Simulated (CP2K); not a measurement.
# PM6 run of CH7AlSiTe (SMILES [SiH3][CH2][AlH][TeH])

What is the vertical ionisation energy of CH7AlSiTe at PM6? 

The calculation is run with CP2K 2026.2.

5 further runs of the same task are left out: 2 that didn't finish, 3 set aside as unsound or not needed.

### Step 1. The system as given

The species is CH7AlSiTe (11 atoms), meant as a singlet with charge 0. SMILES: `[SiH3][CH2][AlH][TeH]`. The shape comes from a force field and isn't a relaxed structure. This is one conformer, not always the lowest.

Bond lengths: Si1–C2 1.816 Å, C2–Al3 1.975 Å, Al3–Te4 2.526 Å, Si1–H5 1.437 Å, Si1–H6 1.524 Å, Si1–H7 1.481 Å, C2–H8 1.153 Å, C2–H9 1.068 Å, Al3–H10 1.637 Å, Te4–H11 1.731 Å. Some angles: Si1–C2–Al3 108.5°, C2–Al3–Te4 121.8°, Si1–C2–H8 108.1°, Si1–C2–H9 110.0°, Al3–C2–H8 110.2°, Al3–C2–H9 108.4°, C2–Si1–H5 113.2°, C2–Si1–H6 110.4°, C2–Si1–H7 110.7°, C2–Al3–H10 119.8°.

### Step 2. Energy and forces at PM6

job.inp

```
&GLOBAL
  PROJECT_NAME job
  RUN_TYPE ENERGY_FORCE
  PRINT_LEVEL MEDIUM
&END GLOBAL

&FORCE_EVAL
  METHOD QS
  &DFT
    CHARGE 0
    MULTIPLICITY 1
    &QS
      METHOD PM6
      EPS_DEFAULT 1.0E-10
      &SE
        &COULOMB
          CUTOFF [angstrom] 50
          RC_RANGE [angstrom] 0
        &END COULOMB
        &EXCHANGE
          CUTOFF [angstrom] 50
          RC_RANGE [angstrom] 0
        &END EXCHANGE
      &END SE
    &END QS
    &POISSON
      PERIODIC NONE
      POISSON_SOLVER ANALYTIC
    &END POISSON
    &SCF
      SCF_GUESS ATOMIC
      EPS_SCF 1.0E-06
      MAX_SCF 80
      ADDED_MOS 2
      &DIAGONALIZATION
        ALGORITHM STANDARD
      &END DIAGONALIZATION
      &MIXING
        METHOD DIRECT_P_MIXING
        ALPHA 0.4
      &END MIXING
    &END SCF
    &PRINT
      &MOMENTS
        PERIODIC F
        REFERENCE COM
        MAX_MOMENT 1
      &END MOMENTS
      &MO ON
        ENERGIES T
        OCCUPATION_NUMBERS T
        NDIGITS 6
        &EACH
          QS_SCF 0
        &END EACH
        ADD_LAST NUMERIC
      &END MO
      &HIRSHFELD OFF
      &END HIRSHFELD
    &END PRINT
  &END DFT
  &SUBSYS
    &CELL
      ABC [angstrom] 19.6 20.5 20.7
      PERIODIC NONE
    &END CELL
    &COORD
      Si     9.346950    11.484350     9.355500
      C      9.972650     9.901250     8.722900
      Al    10.123850     8.639450    10.235200
      Te     8.129950     8.022650    11.657700
      H     10.220250    12.091750    10.322100
      H      9.160950    12.477350     8.214000
      H      8.008150    11.311850     9.964100
      H     11.008850    10.086850     8.253400
      H      9.286050     9.494850     8.013000
      H     11.591850     8.050350    10.658400
      H      8.312550     9.402550    12.687000
    &END COORD
  &END SUBSYS
  &PRINT
    &FORCES ON
    &END FORCES
  &END PRINT
&END FORCE_EVAL
```

Started as:

```sh
$ OMP_NUM_THREADS=1 cp2k.psmp -i job.inp -o job.out
```

Output:

```text
CP2K| version string:                                       CP2K version 2026.2
[...]
 GLOBAL| Method name                                                        CP2K
[...]
 GLOBAL| Run type                                                   ENERGY_FORCE
[...]
                             - Atoms:                                         11
[...]
                             - Spherical basis functions:                     33
[...]
 Number of electrons:                                                         24
[...]
     1 P_Mix/Diag. 0.40E+00    0.0     0.74319063       -17.0959190500 -1.71E+01
[...]
    16 DIIS/Diag.  0.48E-07    0.0     0.00000007       -23.6646188628 -3.95E-12
  *** SCF run converged in    16 steps ***
  Core-core repulsion energy [eV]:                           1102.79939156073669
  Core Hamiltonian energy [eV]:                              -975.03789417099392
  Two-electron integral energy [eV]:                        -1543.41705016975152
  Electronic energy [eV]:                                   -1746.74641925586980
  Total energy [eV]:                                         -643.94702769513299
  Atomic reference energy [eV]:                               644.46185834361040
  Heat of formation [kcal/mol]:                                11.87227773517860
[...]
 SE_DIPOLE| Moment [Debye]         -1.66284404      -0.96881356      -0.02650389
 SE_DIPOLE| Derivative [a.u.]       0.00000000       0.00000000       0.00000000
 ENERGY| Total FORCE_EVAL ( QS ) energy [hartree]            -23.664618862813903
 FORCES| Atomic forces [hartree/bohr]
 FORCES|   Atom     x               y               z               |f|
 FORCES|      1 -1.28066321E-02 -1.01454126E-02 -1.16871069E-02   2.00879986E-02
 FORCES|      2  3.28000370E-02  3.19623115E-03  1.31275534E-02   3.54738069E-02
 FORCES|      3  2.75740590E-02  1.67024035E-02 -6.67010470E-03   3.29209555E-02
 FORCES|      4 -9.04730396E-03  5.66399683E-04  5.80868303E-03   1.07663975E-02
 FORCES|      5  8.88223047E-03  5.04752721E-03  1.04270388E-02   1.45977631E-02
 FORCES|      6  2.96323525E-03 -7.78856622E-03  9.79352763E-03   1.28590711E-02
 FORCES|      7 -2.75289477E-04  1.69737536E-03  1.95200359E-03   2.60138145E-03
 FORCES|      8 -1.73169038E-02 -8.57160498E-03  5.56617943E-03   2.01079567E-02
 FORCES|      9 -9.11581653E-03 -9.76418256E-03 -1.62507812E-02   2.10362844E-02
 FORCES|     10 -2.05709703E-02  1.03335492E-02 -1.26257720E-02   2.62556123E-02
 FORCES|     11 -3.08664554E-03 -1.27371970E-03  5.58778870E-04   3.38555407E-03
 FORCES| Sum     2.08166817E-17  1.94289029E-16 -2.35922393E-16
 FORCES| Total atomic force                                       3.06334681E-16
[...]
```

It took 0.43 s on 1 thread of Arm Neoverse N1, shared host; peak memory 0.14 GiB.

### Step 3. The doublet cation, same level

calc.inp

```
&GLOBAL
 PROJECT_NAME calc
 RUN_TYPE ENERGY_FORCE
 PRINT_LEVEL MEDIUM
&END

&FORCE_EVAL
 METHOD QUICKSTEP
 &DFT
  CHARGE 1
  MULTIPLICITY 2
  UKS T
  &QS
   METHOD PM6
   EPS_DEFAULT 1.0E-10
   &SE
    &COULOMB
     CUTOFF [angstrom] 50
     RC_RANGE [angstrom] 0
    &END
    &EXCHANGE
     CUTOFF [angstrom] 50
     RC_RANGE [angstrom] 0
    &END
   &END
  &END
  &POISSON
   PERIODIC NONE
   POISSON_SOLVER ANALYTIC
  &END
  &SCF
   SCF_GUESS ATOMIC
   EPS_SCF 1.0E-06
   MAX_SCF 30
   &OT
    MINIMIZER DIIS
    PRECONDITIONER FULL_ALL
   &END
   &OUTER_SCF
    EPS_SCF 1.0E-06
    MAX_SCF 10
   &END
  &END
  &PRINT
   &MOMENTS
    PERIODIC F
    REFERENCE COM
    MAX_MOMENT 1
   &END
   &MO_CUBES
    NLUMO 5
    NHOMO -1
    WRITE_CUBE F
   &END
   &HIRSHFELD OFF
   &END
  &END
 &END
 &SUBSYS
  &CELL
   ABC 19.6 20.5 20.7
   PERIODIC NONE
  &END
  &COORD
   Si     9.346950    11.484350     9.355500
   C      9.972650     9.901250     8.722900
   Al    10.123850     8.639450    10.235200
   Te     8.129950     8.022650    11.657700
   H     10.220250    12.091750    10.322100
   H      9.160950    12.477350     8.214000
   H      8.008150    11.311850     9.964100
   H     11.008850    10.086850     8.253400
   H      9.286050     9.494850     8.013000
   H     11.591850     8.050350    10.658400
   H      8.312550     9.402550    12.687000
  &END
 &END
 &PRINT
  &FORCES ON
  &END
 &END
&END
```

Started as:

```sh
$ OMP_NUM_THREADS=1 cp2k.psmp calc.inp > calc.out
```

Output:

```text
CP2K| version string:                                       CP2K version 2026.2
[...]
 GLOBAL| Method name                                                        CP2K
[...]
 GLOBAL| Run type                                                   ENERGY_FORCE
[...]
                             - Atoms:                                         11
[...]
                             - Spherical basis functions:                     33
[...]
 Number of electrons:                                                         12
[...]
     1 OT DIIS     0.15E+00    0.0     0.18436069       -16.8739483863 -1.69E+01
[...]
    15 OT DIIS     0.15E+00    0.0     0.00000069       -23.3690469175 -1.09E-09
  *** SCF run converged in    15 steps ***
  Core-core repulsion energy [eV]:                           1102.79939156073669
  Core Hamiltonian energy [eV]:                              -933.77864307157745
  Two-electron integral energy [eV]:                        -1609.84970904706029
  Electronic energy [eV]:                                   -1738.70349759510759
  Total energy [eV]:                                         -635.90410603437090
  Atomic reference energy [eV]:                               644.46185834361040
  Heat of formation [kcal/mol]:                               197.34647209648654
[...]
 SE_DIPOLE| Moment [Debye]         -1.07165449       0.72145551      -1.91282381
 SE_DIPOLE| Derivative [a.u.]       0.00000000       0.00000000       0.00000000
 *** WARNING in qs_scf_post_se.F:140 :: Printing of MO cube files not ***
 *** implemented for Semi-Empirical method.                           ***
 ENERGY| Total FORCE_EVAL ( QS ) energy [hartree]            -23.369046917560439
 FORCES| Atomic forces [hartree/bohr]
 FORCES|   Atom     x               y               z               |f|
 FORCES|      1 -1.20822638E-02  4.23963683E-03 -1.50028635E-02   1.97241357E-02
 FORCES|      2  2.31623574E-02 -1.42429161E-02  3.09175258E-02   4.11734000E-02
 FORCES|      3  5.73256461E-02  3.16919075E-02 -3.99130375E-02   7.67050015E-02
 FORCES|      4 -2.62509714E-02 -7.30951010E-03  1.19267141E-02   2.97454021E-02
 FORCES|      5  8.27650929E-03  2.06048567E-03  1.16323600E-02   1.44242160E-02
 FORCES|      6  2.17035615E-03 -8.64779360E-03  9.79881013E-03   1.32480738E-02
 FORCES|      7  2.61343951E-04 -3.60984545E-03  3.55533666E-03   5.07343115E-03
 FORCES|      8 -1.50742347E-02 -8.02835689E-03  4.77967366E-03   1.77350598E-02
 FORCES|      9 -8.70479561E-03 -8.55103273E-03 -1.96767914E-02   2.31531801E-02
 FORCES|     10 -2.58754944E-02  7.61579629E-03 -5.96655018E-03   2.76250119E-02
 FORCES|     11 -3.20845299E-03  4.78162858E-03  7.94882217E-03   9.81539181E-03
 FORCES| Sum    -2.70616862E-16  1.52655666E-16 -2.84494650E-16
 FORCES| Total atomic force                                       4.21277159E-16
[...]
```

It took 1.3 s on 1 thread of Arm Neoverse N1, shared host; peak memory 0.14 GiB.

### Step 4. Results

At PM6:

| quantity | value |
| --- | --- |
| singlet CH7AlSiTe: total energy | -23.66462 Eh |
| singlet CH7AlSiTe: dipole moment | 1.92 D |
| singlet CH7AlSiTe: HOMO energy | -8.34 eV |
| singlet CH7AlSiTe: LUMO energy | 0.13 eV |
| singlet CH7AlSiTe: HOMO–LUMO gap | 8.47 eV |
| singlet CH7AlSiTe: heat of formation at this unrelaxed shape | 11.9 kcal/mol |
| singlet CH7AlSiTe: largest force on an atom | 1.824 eV/Å |
| doublet cation: total energy | -23.36905 Eh |
| doublet cation: heat of formation at this unrelaxed shape | 197.3 kcal/mol |
| doublet cation: largest force on an atom | 3.944 eV/Å |
| vertical ionisation energy (to the doublet cation) | 8.043 eV |

**Reading.** Removing an electron at fixed nuclei costs 8.04 eV (185 kcal/mol). The largest force (singlet CH7AlSiTe) is 1.82 eV/Å: the shape isn't a stationary point for this species at this level.
